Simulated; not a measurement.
# Be4Sb3: from a guess to a relaxed structure, part 2 of 2

The task: take a trial cell of Be4Sb3 to zero force and stress.

DFT PBE, scalar-relativistic, plane waves, PAW.

### 4 Final relaxation

The end of the coarse run is made exact in the group found at a tolerance of 0.06 Å and reduced to its primitive cell.

Input file input.yaml:

```yaml
crystal:
  lattice:
    - [-3.2149845797, 3.2149845797, 3.2149845797]
    - [3.2149845797, -3.2149845797, 3.2149845797]
    - [3.2149845797, 3.2149845797, -3.2149845797]
  atoms:
    - { symbol: Be, position: [0.5, 0.5, 0.5] }
    - { symbol: Be, position: [0.0, 0.0, 0.5] }
    - { symbol: Be, position: [0.0, 0.5, 0.0] }
    - { symbol: Be, position: [0.5, 0.0, 0.0] }
    - { symbol: Sb, position: [0.0, 0.5, 0.5] }
    - { symbol: Sb, position: [0.5, 0.0, 0.5] }
    - { symbol: Sb, position: [0.5, 0.5, 0.0] }
basis:
  ecutwfc: 420
kpoints:
  mp_grid: { grid: [8, 8, 8] }
hamiltonian:
  xc: pbe
scf:
  occupations: { method: gaussian, width: 0.1 }
output:
  forces: true
  stress: true
  eigenvalues: true
  write_density: true
  write_potential: true
  elf: true
  volumetric_format: npy
relax:
  adjacent_minimum: "off"
  f_tol: 0.01
  max_steps: 80
  cell: { stress_tol: 0.05 }
```

The run is started by

```bash
$ dft run input.yaml --threads 1 --pin off --max-ram 2048MiB --backend cpu --events-out ev --progress --plain --runs-dir out
```

The program printed:

```text
Warning: RAYON_NUM_THREADS=1 ignored (pool sized by the plan → 1); use --threads N
Engine: dft, aarch64-unknown-linux-gnu
Pseudopotentials: kind: paw
Pseudopotential: Be, paw, valence charge 2, recommended cutoff 420 eV (normal), Be.paw
Pseudopotential: Sb, paw, valence charge 15, recommended cutoff 420 eV (normal), Sb.paw
Functional definition: PBE
  parameter kappa = 0.804
  parameter beta = 0.06672455060314922
  exchange = pbe_x(kappa = kappa, mu = beta*pi^2/3)
  correlation = pbe_c(beta = beta)
Crystal: 7 atoms, lattice volume = 132.922 Å³
Basis set: ecut = 420 eV, 2587 PW (Γ), exchange–correlation on 80×80×80 points (8 copies of the dense FFT grid, shifted against one another)
Bands: 34, of which v1, the nominal top of the filled ones, is band 27 counted from 1 (26 counted from 0)
Symmetry: 48 space group operations
Space group: Im-3m (ITA 229), of the structure as read, at distance tolerance 5.1e-5 Å
k-points: 29 of 512
Non-local potential: Be, projectors of the file, l = 0: 2, l = 1: 2, l = 2: 1
Non-local potential: Sb, projectors of the file, l = 0: 2, l = 1: 2, l = 2: 2, l = 3: 2
PAW form: soft (Blöchl's): semilocal exchange-correlation on the pseudo side does not see the compensation charge
PAW one-centre angular grid: Be, 110 points (default); XC on 64 Gauss nodes
PAW one-centre angular grid: Sb, 590 points (default); XC on 64 Gauss nodes
Initial density: superposition of atomic densities (neutral atoms: chi_scale 0, normalization atom), corrected by the library's trained network
Initial wavefunctions: pseudopotential atomic-orbital guess
Functional: x = pbe(κ = 0.804, μ = 0.2195149727645171), c = pbe(β = 0.06672455060314922)
SCF iter   1: F=—  HF=-19818.615247 eV  |F-HF|=—  |Δ(HF+E_count)|=         —  Δρ=3.42e-3  dr2=5.22e-2  ethr=1.77e-3  ⟨swp⟩=9.0  Hψ=5030  notcnv=0
preconditioner: auto → Kerker (q_TF=auto, 2.341 Å⁻¹)  [metal: Δε(μ)=0.008 eV  Ē_g=7.239 eV  σ=0.100 eV  W_gap=0.04  n_scr=18 (ndim 8)  ℏωp=15.4 eV  f_vac=0.010  D(μ)=4.84/eV (n_scr^D=42)]
SCF iter   2: F=—  HF=-19818.604592 eV  |F-HF|=—  |Δ(HF+E_count)|=   1.07e-2  Δρ=2.39e-3  dr2=2.73e-2  ethr=9.84e-5  ⟨swp⟩=1.1  Hψ=1220  notcnv=0
SCF iter   3: F=—  HF=-19818.596685 eV  |F-HF|=—  |Δ(HF+E_count)|=   7.91e-3  Δρ=1.05e-3  dr2=4.02e-3  ethr=5.16e-5  ⟨swp⟩=2.1  Hψ=1172  notcnv=0
SCF iter   4: F=—  HF=-19818.595590 eV  |F-HF|=—  |Δ(HF+E_count)|=   1.10e-3  Δρ=6.16e-4  dr2=7.21e-4  ethr=7.59e-6  ⟨swp⟩=2.0  Hψ=1181  notcnv=0
SCF iter   5: F=—  HF=-19818.596176 eV  |F-HF|=—  |Δ(HF+E_count)|=   5.86e-4  Δρ=4.02e-4  dr2=1.62e-4  ethr=1.36e-6  ⟨swp⟩=2.0  Hψ=1711  notcnv=0
SCF iter   6: F=—  HF=-19818.596164 eV  |F-HF|=—  |Δ(HF+E_count)|=   1.24e-5  Δρ=1.28e-4  dr2=1.66e-5  ethr=3.06e-7  ⟨swp⟩=2.0  Hψ=1705  notcnv=0
SCF iter   7: F=—  HF=-19818.596126 eV  |F-HF|=—  |Δ(HF+E_count)|=   3.80e-5  Δρ=1.11e-5  dr2=1.76e-7  ethr=3.12e-8  ⟨swp⟩=2.0  Hψ=1714  notcnv=0
SCF iter   8: F=-19818.596126 eV  HF=-19818.596127 eV  |F-HF|=2.16e-9  |Δ(HF+E_count)|=   8.47e-7  Δρ=3.92e-6  dr2=1.84e-8  ethr=1.89e-10  ⟨swp⟩=15.0  Hψ=7392  notcnv=0
SCF 1 converged in 8 iterations: F = -19818.596126 eV  dr2 = 1.84e-8
relax step   1: F+E_penalty+E_count = -19818.59612650 eV  Δ(F+E_penalty+E_count) = +0.000e0 eV  max|allowed force component| = 3.559e-29 eV/Å  Δτ_max = 0.0000 Å  P = -0.289 GPa  Ω = 132.922 Å³  (8 SCF iters, dr2 threshold 1.00e-7 eV, accepted)
Crystal: 7 atoms, lattice volume = 131.256 Å³
Initial density: handed on by an earlier stage of this run
Initial wavefunctions: those handed on with the density
iter 1 solved again at ethr=7.62e-7 eV; its pass at ethr=3.10e-3 eV (dr2=4.04e-4 eV) is discarded
SCF iter   1: F=—  HF=-19818.595845 eV  |F-HF|=—  |Δ(HF+E_count)|=         —  Δρ=5.44e-4  dr2=7.17e-4  ethr=7.62e-7  ⟨swp⟩=3.0  Hψ=5406  notcnv=0
eigensolver tolerance schedule calibrated: the retry pair's looser diagonalisation under-reported the residual by θ = 0.44 (0.12/decade); ethr = c·dr2/N_el runs at the constant in force after the calibration composes with the one it found (an armed cap, an earlier calibration), c = 6.8e-2
preconditioner: auto → LDOS  [metal: Δε(μ)=0.027 eV  Ē_g=7.269 eV  σ=0.100 eV  W_gap=0.15  n_scr=18 (ndim 8)  ℏωp=15.5 eV  f_vac=0.014  D(μ)=5.08/eV (n_scr^D=42)  β→1.0]
SCF iter   2: F=—  HF=-19818.595592 eV  |F-HF|=—  |Δ(HF+E_count)|=   2.53e-4  Δρ=1.62e-4  dr2=5.10e-5  ethr=7.62e-7  ⟨swp⟩=2.0  Hψ=1318  notcnv=0
SCF iter   3: F=—  HF=-19818.595540 eV  |F-HF|=—  |Δ(HF+E_count)|=   5.20e-5  Δρ=3.52e-5  dr2=3.14e-6  ethr=6.59e-8  ⟨swp⟩=2.0  Hψ=1291  notcnv=0
SCF iter   4: F=-19818.595540 eV  HF=-19818.595540 eV  |F-HF|=2.81e-8  |Δ(HF+E_count)|=   1.27e-7  Δρ=4.67e-6  dr2=5.29e-8  ethr=2.69e-10  ⟨swp⟩=11.9  Hψ=7082  notcnv=0
SCF 2 converged in 4 iterations: F = -19818.595540 eV  dr2 = 5.29e-8
relax step   2: F+E_penalty+E_count = -19818.59554016 eV  Δ(F+E_penalty+E_count) = +5.863e-4 eV  max|allowed force component| = 1.734e-28 eV/Å  Δτ_max = 0.0000 Å  P = +0.476 GPa  Ω = 131.256 Å³  energy of the carried Pulay correction = +3.433e-4 eV  (4 SCF iters, dr2 threshold 2.09e-7 eV, rejected (line search))
Crystal: 7 atoms, lattice volume = 132.287 Å³
iter 1 solved again at ethr=3.53e-7 eV; its pass at ethr=3.10e-3 eV (dr2=1.87e-4 eV) is discarded
SCF iter   1: F=—  HF=-19818.596989 eV  |F-HF|=—  |Δ(HF+E_count)|=         —  Δρ=3.42e-4  dr2=2.89e-4  ethr=3.53e-7  ⟨swp⟩=3.0  Hψ=5331  notcnv=0
preconditioner: auto → LDOS  [metal: Δε(μ)=0.018 eV  Ē_g=7.245 eV  σ=0.100 eV  W_gap=0.10  n_scr=18 (ndim 8)  ℏωp=15.5 eV  f_vac=0.015  D(μ)=5.10/eV (n_scr^D=42)  β→1.0]
SCF iter   2: F=—  HF=-19818.596889 eV  |F-HF|=—  |Δ(HF+E_count)|=   1.01e-4  Δρ=1.02e-4  dr2=2.01e-5  ethr=3.53e-7  ⟨swp⟩=2.0  Hψ=1320  notcnv=0
SCF iter   3: F=—  HF=-19818.596839 eV  |F-HF|=—  |Δ(HF+E_count)|=   5.04e-5  Δρ=2.26e-5  dr2=1.31e-6  ethr=3.78e-8  ⟨swp⟩=2.0  Hψ=1219  notcnv=0
SCF iter   4: F=—  HF=-19818.596838 eV  |F-HF|=—  |Δ(HF+E_count)|=   4.87e-7  Δρ=5.53e-6  dr2=5.11e-8  ethr=2.47e-9  ⟨swp⟩=2.0  Hψ=1326  notcnv=0
SCF iter   5: F=—  HF=-19818.596838 eV  |F-HF|=—  |Δ(HF+E_count)|=  9.82e-10  Δρ=2.16e-6  dr2=6.25e-9  ethr=9.64e-11  ⟨swp⟩=2.0  Hψ=1763  notcnv=0
SCF iter   6: F=—  HF=-19818.596838 eV  |F-HF|=—  |Δ(HF+E_count)|=   1.50e-9  Δρ=4.79e-7  dr2=7.68e-10  ethr=1.18e-11  ⟨swp⟩=2.0  Hψ=1766  notcnv=0
SCF iter   7: F=-19818.596838 eV  HF=-19818.596838 eV  |F-HF|=0.00e0  |Δ(HF+E_count)|=  2.04e-10  Δρ=6.34e-8  dr2=5.94e-12  ethr=1.00e-12  ⟨swp⟩=5.1  Hψ=4925  notcnv=0
SCF 3 converged in 7 iterations: F = -19818.596838 eV  dr2 = 5.94e-12
relax step   3: F+E_penalty+E_count = -19818.59683802 eV  Δ(F+E_penalty+E_count) = -7.115e-4 eV  max|allowed force component| = 3.510e-29 eV/Å  Δτ_max = 0.0000 Å  P = -0.003 GPa  Ω = 132.287 Å³  energy of the carried Pulay correction = +1.302e-4 eV  (7 SCF iters, accepted)
Initial wavefunctions: pseudopotential atomic-orbital guess (no wavefunctions were taken with the density)
iter 1 solved again at ethr=4.71e-7 eV; its pass at ethr=3.10e-3 eV (dr2=2.50e-4 eV) is discarded
SCF iter   1: F=—  HF=-19818.596755 eV  |F-HF|=—  |Δ(HF+E_count)|=         —  Δρ=3.85e-6  dr2=3.97e-9  ethr=4.71e-7  ⟨swp⟩=3.0  Hψ=7366  notcnv=0
eigensolver tolerance schedule: the retry pair's looser diagonalisation over-reported the residual by 62808.91 of it (diagonalisation noise at an unbounded share of the residual, at the tolerance the schedule requests for it); recorded, not acted on — ethr = c·dr2/N_el stays at c = 1.0e-1
preconditioner: auto → LDOS  [metal: Δε(μ)=0.017 eV  Ē_g=7.242 eV  σ=0.100 eV  W_gap=0.09  n_scr=18 (ndim 8)  ℏωp=15.5 eV  f_vac=0.015  D(μ)=5.11/eV (n_scr^D=42)  β→1.0]
SCF iter   2: F=—  HF=-19818.596706 eV  |F-HF|=—  |Δ(HF+E_count)|=   4.89e-5  Δρ=1.63e-6  dr2=1.82e-9  ethr=7.50e-12  ⟨swp⟩=3.9  Hψ=2742  notcnv=0
SCF iter   3: F=—  HF=-19818.596706 eV  |F-HF|=—  |Δ(HF+E_count)|=   1.11e-9  Δρ=4.78e-7  dr2=3.29e-10  ethr=3.44e-12  ⟨swp⟩=2.1  Hψ=1643  notcnv=0
SCF iter   4: F=-19818.596706 eV  HF=-19818.596706 eV  |F-HF|=1.46e-11  |Δ(HF+E_count)|=  4.37e-11  Δρ=1.83e-7  dr2=4.43e-11  ethr=1.00e-12  ⟨swp⟩=7.3  Hψ=4955  notcnv=0
SCF 4 converged in 4 iterations: F = -19818.596706 eV  dr2 = 4.43e-11
relax step   4: F+E_penalty+E_count = -19818.59670580 eV  Δ(F+E_penalty+E_count) = +1.322e-4 eV  max|allowed force component| = 3.573e-29 eV/Å  Δτ_max = 0.0000 Å  P = -0.003 GPa  Ω = 132.287 Å³  stress off target by 3.08e-3 GPa  SCF on the basis re-selected at this cell (its energy is not comparable with the rows above)  (4 SCF iters)
basis re-selected at this cell: Δ(F+E_penalty+E_count) = +1.322e-4 eV, ΔP = +0.000 GPa vs the last step (what re-selecting the basis moved, of the pressure what is left beyond the Pulay correction that the steps carried, after the strain that the cell walked since its last selection, with what the two solves' SCF thresholds leave and, on support functions, any second-order correction that the steps lacked; it is no measure of the basis error at this ecutwfc). This SCF's stress stands 3.08e-3 GPa from its target on what of the cell is left free (relax.cell.stress_tol is 5.00e-2 GPa) and its largest allowed force component is 3.57e-29 eV/Å (relax.f_tol is 1.00e-2 eV/Å): within both
SCF converged after 4 iterations
Free energy (F): -19818.596706 eV
Harris-Foulkes:  -19818.596706 eV  (|F-HF|=1.46e-11)
Internal energy: -19818.571158 eV  (E = F + TS)
E sigma→0 (E₀):  -19818.583932 eV
Entropy (-TS):   -0.025548 eV (-3.650 meV/atom)
Fermi energy:    9.064483 eV
--- Per-component energies (eV) ---
  E_band       = -517.563747
  E_kinetic    = 688.299168
  E_local      = -5447.917688  (includes V_loc(G=0)·N_el)
  E_nonlocal   = 1107.630257
  E_hartree    = 2495.332207
  E_xc         = -488.504840
  E_vxc        = -364.633825  (∫ρ·V_xc dr)
  E_paw        = -13965.609124  (= ΣΔE_a)
  E_vpaw       = -1491.606159  (= ΣTr[D̂ρ^β])
  E_aug_tail   = -0.000007  (compensation charges beyond the density's cutoff)
  E_ewald      = -4207.801132
  E_smearing   = -0.025548  (= −TS)
  E_closure    = 0.000000  (closes the sum)
  Σ components = -19818.596706   (vs F -19818.596706, Δ=0.00e0)
--- Forces (eV/Å), atoms counted from 1 ---
  atom   1  Be    -0.00000000     0.00000000     0.00000000
  atom   2  Be    -0.00000000     0.00000000    -0.00000000
  atom   3  Be     0.00000000    -0.00000000     0.00000000
  atom   4  Be     0.00000000    -0.00000000    -0.00000000
  atom   5  Sb    -0.00000000    -0.00000000     0.00000000
  atom   6  Sb     0.00000000     0.00000000    -0.00000000
  atom   7  Sb     0.00000000    -0.00000000     0.00000000
  max |Σ_I F_I| component: 9.38e-29 eV/Å
--- Stress (GPa, compression-positive) ---
       -0.003075       0.000000       0.000000
        0.000000      -0.003075      -0.000000
        0.000000      -0.000000      -0.003075
  P = ⅓ Tr σ = -0.0031 GPa (-0.031 kbar)
--- Band table (eV; the first three rows and the last of 29) ---
  k-point 0: bands = ["-20.3360", "-20.3360", "-20.2882", "-20.2882", "-20.2882", "-20.2351", "-20.2236", "-20.2236", "-20.2236", "-20.2181", "-20.2181", "-20.2181", "-20.1851", "-20.1768", "-20.1768", "-3.6345", "0.7602", "0.7602", "3.2590", "3.2590", "3.2590", "5.3053", "5.3053", "5.3053", "7.1420", "7.1420", "7.1420", "9.0733", "10.2655", "10.2655", "10.2655", "14.4297", "14.4297", "14.6414"]
  k-point 1: bands = ["-20.3347", "-20.3306", "-20.2873", "-20.2872", "-20.2865", "-20.2336", "-20.2240", "-20.2239", "-20.2239", "-20.2195", "-20.2187", "-20.2186", "-20.1902", "-20.1794", "-20.1775", "-3.5444", "0.3491", "0.6041", "3.1871", "3.5438", "3.6734", "4.9592", "5.1270", "5.4863", "7.3923", "7.4961", "7.5922", "9.2868", "9.7468", "10.0214", "10.3707", "14.1461", "14.2125", "14.8093"]
  k-point 2: bands = ["-20.3315", "-20.3152", "-20.2851", "-20.2848", "-20.2819", "-20.2289", "-20.2253", "-20.2252", "-20.2247", "-20.2234", "-20.2200", "-20.2197", "-20.2057", "-20.1869", "-20.1782", "-3.2792", "-0.4551", "0.3107", "3.0326", "4.1876", "4.2632", "4.6847", "4.8230", "6.0024", "8.0767", "8.1169", "8.3230", "8.7875", "9.1971", "10.6475", "10.6678", "13.1596", "13.1777", "13.3277"]
  k-point 28: bands = ["-20.3623", "-20.2870", "-20.2870", "-20.2870", "-20.2736", "-20.2736", "-20.2280", "-20.2280", "-20.2280", "-20.2154", "-20.2154", "-20.2154", "-20.1801", "-20.1786", "-20.1786", "-2.0017", "-2.0017", "1.1427", "1.9549", "1.9549", "1.9549", "7.6417", "7.6417", "7.6417", "8.7672", "8.7672", "8.7672", "9.0470", "10.5030", "12.3295", "12.3295", "12.3295", "13.2530", "13.2530"]
--- Relaxed structure (3 steps of the walk, 2 accepted, 1 SCFs on fresh bases) ---
  F+E_penalty+E_count = -19818.59670580 eV   max|allowed force component| = 3.573e-29 eV/Å   (the final SCF, on the basis selected at the relaxed cell)
  cell:  # Å, volume = 132.2874 Å³
    - [-3.2098608420642227, 3.2098608420642227, 3.2098608420642227]
    - [3.2098608420642227, -3.2098608420642227, 3.2098608420642227]
    - [3.2098608420642227, 3.2098608420642227, -3.2098608420642227]
  atoms:
    - { symbol: Be, position: [0.5, 0.5, 0.5] }
    - { symbol: Be, position: [0.0, 0.0, 0.5] }
    - { symbol: Be, position: [0.0, 0.5, 0.0] }
    - { symbol: Be, position: [0.5, 0.0, 0.0] }
    - { symbol: Sb, position: [-1.043379400142542e-35, 0.5, 0.5] }
    - { symbol: Sb, position: [0.5, 1.6733443209637544e-35, 0.5] }
    - { symbol: Sb, position: [0.5, 0.5, 7.874561510432128e-36] }
```

Run time: 28 s. Hardware: 1 thread of Arm Neoverse V2, shared host; peak memory 0.43 GiB.

Step by step:

| step | E - E(step 1) (eV/cell) | largest force component (eV/Å) | pressure (GPa) | volume (Å³) |
| --- | --- | --- | --- | --- |
| 1 | 0.0000 | 0.0000 | -0.29 | 132.92 |
| 2 | 0.0006 | 0.0000 | 0.48 | 131.26 |
| 3 | -0.0007 | 0.0000 | 0.00 | 132.29 |
| 4 | -0.0006 | 0.0000 | 0.00 | 132.29 |

Step 1 is the start. Step 4 repeats the geometry before it on a plane-wave basis chosen anew for that cell, so its energy need not be comparable with the rows above. Step 2 was tried and not accepted.

Lengths and angles in the start's conventional setting:

|  | before | after | change |
| --- | --- | --- | --- |
| a (Å) | 6.430 | 6.420 | -0.2 % |
| b (Å) | 6.430 | 6.420 | -0.2 % |
| c (Å) | 6.430 | 6.420 | -0.2 % |
| volume (Å³/atom) | 18.99 | 18.90 | -0.5 % |
| shortest distance (Å) | 2.784 | 2.780 | -0.2 % |
| space group (0.01 Å) | Im-3m | Im-3m | same |

The run keeps the 48 symmetry operations of the start, so it could not have lowered the symmetry.

Axes a, b and c in the maps are those of this run's conventional cell (a, b, c = 6.420, 6.420, 6.420 Å).

Density in a lattice plane of the grid's cell (edges 6.42 and 6.42 Å, at 0.250 of the third edge), which holds Be.

Ten even steps from '0' (0.04 e/Å³) to '9' (0.19 e/Å³):
```
444444566789998766544444
444556788888888888765544
345678899987678999887654
445775469976567996457754
456873037865456873037865
567996457754445775469976
678999887654345678899987
888888765544444556788888
998766544444444444566789
998765443344444334456789
998766544444444444566789
888888765544444556788888
678999887654345678899987
567996457754445775469976
456873037865456873037865
445775469976567996457754
345678899987678999887654
444556788888888888765544
444444566789998766544444
444334456789998765443344
```
Columns run along the first of these edges and rows up along the second, over one cell in 24 and 20 even steps from the bottom left corner. Atoms in the plane (fractional): Be at (0.25, 0.25), Be at (0.25, 0.75), Be at (0.75, 0.75), Be at (0.75, 0.25).

ELF in the same plane.

Ten even steps from ' ' (0.00) to '@' (0.52):
```
################****++++==++++****##############
**####%%@@@@@@@@@@%%**++++++**%%@@@@@@@@@@%%####
****%%@@%%**++##@@@@%%**++**%%@@@@##++**@@@@%%**
++**%%@@==..  ..**@@%%**++**%%@@**..  ..==@@%%**
++**%%%%--      --%%%%**++**%%%%--      --%%%%**
++**%%@@**..  ..==@@%%**++**%%@@==..  ..**@@%%**
++**%%@@@@##++**%%@@%%******%%@@@@**++##@@@@%%**
++++**%%@@@@@@@@@@%%####**####%%@@@@@@@@@@%%**++
==++++****##############################****++++
====++++++++++++++**##########**++++++++++++++==
==++++****##############################****++++
++++**%%@@@@@@@@@@%%####**####%%@@@@@@@@@@%%**++
++**%%@@@@##++**%%@@%%******%%@@%%**++##@@@@%%**
++**%%@@**..  ..==@@%%**++**%%@@==..  ..**@@%%**
++**%%%%--      --%%%%**++**%%%%--      --%%%%**
++**%%@@==..  ..**@@%%**++**%%@@**..  ..==@@%%**
****%%@@%%**++##@@@@%%**++**%%@@@@##++**%%@@%%**
**####%%@@@@@@@@@@%%**++++++**%%@@@@@@@@@@%%####
################****++++==++++****##############
######**++++++++++++++======++++++++++++++**####
```
Columns run along the first of these edges and rows up along the second, over one cell in 24 and 20 even steps from the bottom left corner. Atoms in the plane (fractional): Be at (0.25, 0.25), Be at (0.25, 0.75), Be at (0.75, 0.75), Be at (0.75, 0.25).

Both are smooth fields of the valence electrons: close to the nuclei they are not physical.

The highest ELF values outside the cores: 0.62 on the Be–Sb line, 0.9 Å from Be; 0.51 beside Sb, off the lines to its neighbours, 1.4 Å from Sb.

### 5 The same system, input altered

Changes to input.yaml since step 4:

```diff
@@ -14,3 +14,3 @@
 basis:
-  ecutwfc: 420
+  ecutwfc: "520 ev"
 kpoints:
@@ -21,10 +21,7 @@
   occupations: { method: gaussian, width: 0.1 }
+  max_iter: 80
 output:
   forces: true
+  eigenvalues: true
   stress: true
-  eigenvalues: true
-  write_density: true
-  write_potential: true
-  elf: true
-  volumetric_format: npy
 relax:
```

The run is started by

```bash
$ dft run input.yaml --threads 1 --pin off --max-ram 2048MiB --backend cpu --events-out ev --progress --plain --runs-dir out
```

The program printed:

```text
Error: YAML parse error: error: line 15 column 12: unknown unit factor `ev` — a unit is read by its exact case: `eV` is a unit here, `ev` is not
  --> <input>:15:12
   |
13 |     - { symbol: Sb, position: [0.5, 0.5, 0.0] }
14 | basis:
15 |   ecutwfc: "520 ev"
   |            ^ unknown unit factor `ev` — a unit is read by its exact case: `eV` is a unit here, `ev` is not
16 | kpoints:
17 |   mp_grid: { grid: [8, 8, 8] }
   |
```

It took 0.02 s on 1 thread of Arm Neoverse V2, shared host; peak memory 0.021 GiB.

### 6 Diagnosis

The run ended at the input check. It says: «line 15 column 12: unknown unit factor `ev` — a unit is read by its exact case: `eV` is a unit here, `ev` is not»

In the input, basis.ecutwfc is 520 ev. The trouble is the unit typed with the number.


### 7 Summary of results

This closing draws on all 2 parts. Changes of volume or cell count from the first structure of part 1.

| quantity | value |
| --- | --- |
| symmetry at the end (tolerance 0.05 Å) | space group Im-3m (No. 229) |
| conventional cell | a = 6.420 Å, b = 6.420 Å, c = 6.420 Å, α = 90.00°, β = 90.00°, γ = 90.00° |
| volume | 18.90 Å³/atom |
| energy over the elements | +0.85 eV/atom |
| gap on the mesh | none (metal) |

**Reading.** The space group Im-3m (No. 229) is kept, and the volume per atom grows by 0.7 % from the first guess. The formation energy is positive, so the separate elements lie lower. No finished test with a distortion of lower symmetry is shown, so the end may be a saddle point. The runs treat Sb without spin-orbit coupling.
